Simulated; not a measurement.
# SiH₂Cl₂ + SiH₄O: a complex and its separated parts

Aim: how far the complex at one end of a reaction step lies below its separated, relaxed parts, level by level.

Computed with an electronic-structure code, Gaussian basis. Level: PBE0-D4/def2-TZVP structures, single points in def2-TZVPP, no counterpoise correction.

Levels: SPW92, PBE-D4, BLYP-D4, r2SCAN-D4, B97M-V, PBE0-D4, B3LYP-D4, r2SCAN0-D4, BHLYP-D4, CAM-B3LYP-D4, wB97X-V, wB97M-V, B2PLYP, PBE-QIDH, RPA on PBE, Hartree-Fock, MP2, CCSD, CCSD(T).

Cores are frozen in the correlated methods. B3LYP uses VWN-RPA correlation. B2PLYP carries no dispersion term here.

20 further runs of the same task are left out: 20 set aside as unsound or not needed.

### 1 The system as given

The complex: 11 atoms, charge 0, spin multiplicity 1.

Atoms are counted from 1 here; the program's logs count them from 0.

Bond lengths: Si1–H2 1.472 Å, Si1–Cl3 2.048 Å, Si1–Cl4 2.051 Å, Si1–H5 1.471 Å, H6–O7 0.958 Å, O7–Si8 1.657 Å, Si8–H9 1.486 Å, Si8–H10 1.479 Å, Si8–H11 1.488 Å. Angles: H2–Si1–Cl3 109.5°, H2–Si1–Cl4 106.9°, H2–Si1–H5 115.3°, Cl3–Si1–Cl4 108.1°, Cl3–Si1–H5 109.5°, Cl4–Si1–H5 107.3°, H6–O7–Si8 117.3°, O7–Si8–H9 111.5°, O7–Si8–H10 105.5°, O7–Si8–H11 110.6°, H9–Si8–H10 110.6°, H9–Si8–H11 108.5°, H10–Si8–H11 110.1°.

Coordinates:

```mol
Cl2H6OSi2
  3D, bonds by distance, orders not assigned

 11  9  0  0  0  0  0  0  0  0999 V2000
   -0.5144   -1.8351   -0.6959 Si  0  0
    0.8285   -2.2455   -0.2534 H   0  0
   -0.3472   -0.4602   -2.2045 Cl  0  0
   -1.4294   -3.5072   -1.4544 Cl  0  0
   -1.3875   -1.3007    0.3608 H   0  0
    1.7671    0.2376    0.9228 H   0  0
    0.8153    0.3313    0.8614 O   0  0
    0.2132    1.8615    0.6567 Si  0  0
    0.7819    2.5138   -0.5512 H   0  0
   -1.2503    1.6955    0.5182 H   0  0
    0.5228    2.7091    1.8396 H   0  0
  1  2  8  0
  1  3  8  0
  1  4  8  0
  1  5  8  0
  6  7  8  0
  7  8  8  0
  8  9  8  0
  8 10  8  0
  8 11  8  0
M  END
```

Its parts: SiH₂Cl₂ holds atoms 1, 2, 3, 4, 5; SiH₄O holds atoms 6, 7, 8, 9, 10, 11. Each part counts its atoms afresh in its own runs.

### 2 Relaxing SiH₂Cl₂ alone

Contents of relax-a/in.yaml:

```yaml
crystal:
  periodic: [false, false, false]
  atoms:
    - {symbol: Si, position_ang: [-0.514414, -1.835113, -0.695935]}
    - {symbol: H, position_ang: [0.828543, -2.245540, -0.253410]}
    - {symbol: Cl, position_ang: [-0.347238, -0.460194, -2.204462]}
    - {symbol: Cl, position_ang: [-1.429446, -3.507164, -1.454363]}
    - {symbol: H, position_ang: [-1.387464, -1.300668, 0.360756]}
basis:
  gaussian: {orbitals: def2-TZVP}
hamiltonian: {xc: pbe0, dispersion: d4}
relax: {f_tol: 0.005, max_steps: 200}
```

The command line of these runs was not kept.

After this run come: Relaxing SiH₄O alone; wB97M-V/def2-TZVPP; CCSD(T)/def2-TZVPP; MP2/def2-QZVPP; Vibrations of SiH₂Cl₂; Vibrations of SiH₄O.

What does the calculation give? Wanted: complex less parts, CCSD(T)/def2-TZVPP; with zero-point energy; largest T1 diagnostic.

As calculated:

```
                              quantity         value
complex less parts, CCSD(T)/def2-TZVPP  -15.3 kJ/mol
                with zero-point energy  -12.1 kJ/mol
                 largest T1 diagnostic         0.011
```

In words: At CCSD(T) the complex lies 15.3 kJ/mol below its parts. Among the functionals B97M-V lands nearest to CCSD(T) (-1.0 kJ/mol) and SPW92 farthest (-9.9 kJ/mol). By rung, the mean size of the error is: LDA 9.9, GGA 3.3, meta-GGA 1.3, hybrid 3.3, range-separated hybrid 3.0, double hybrid 4.5 kJ/mol. PBE-D4 gives a relative energy 3.0 kJ/mol too low, inside chemical accuracy (1 kcal/mol, 4.2 kJ/mol). No counterpoise was applied, and triple zeta lacks some correlation, so the CCSD(T) reference has a basis error of its own, and close matches with it are partly luck.

Time and hardware: 136 of the runs behind this (inputs of 2 to 11 atoms) took 0.15 s to 5.1 min of wall time each (median 4.3 s), on 8 threads (processor not recorded). Among them: CCSD(T)/def2-QZVPP (2 atoms), 0.35 s; B3LYP-D4/def2-TZVPP (7 runs, 2 to 11 atoms), 0.21 to 4.7 s each; r2SCAN-D4/def2-TZVPP (7 runs, 2 to 11 atoms), 0.45 to 5.5 s each; B97M-V/def2-TZVPP (7 runs, 2 to 11 atoms), 0.3 to 9.5 s each; MP2/def2-QZVPP (6 runs, 5 to 11 atoms), 2.6 to 28 s each; PBE0-D4/def2-TZVP (2 runs, 11 atoms), 4.3 to 5.1 min each. The times give a sense of scale, and aren't a controlled comparison. The program was a development build.
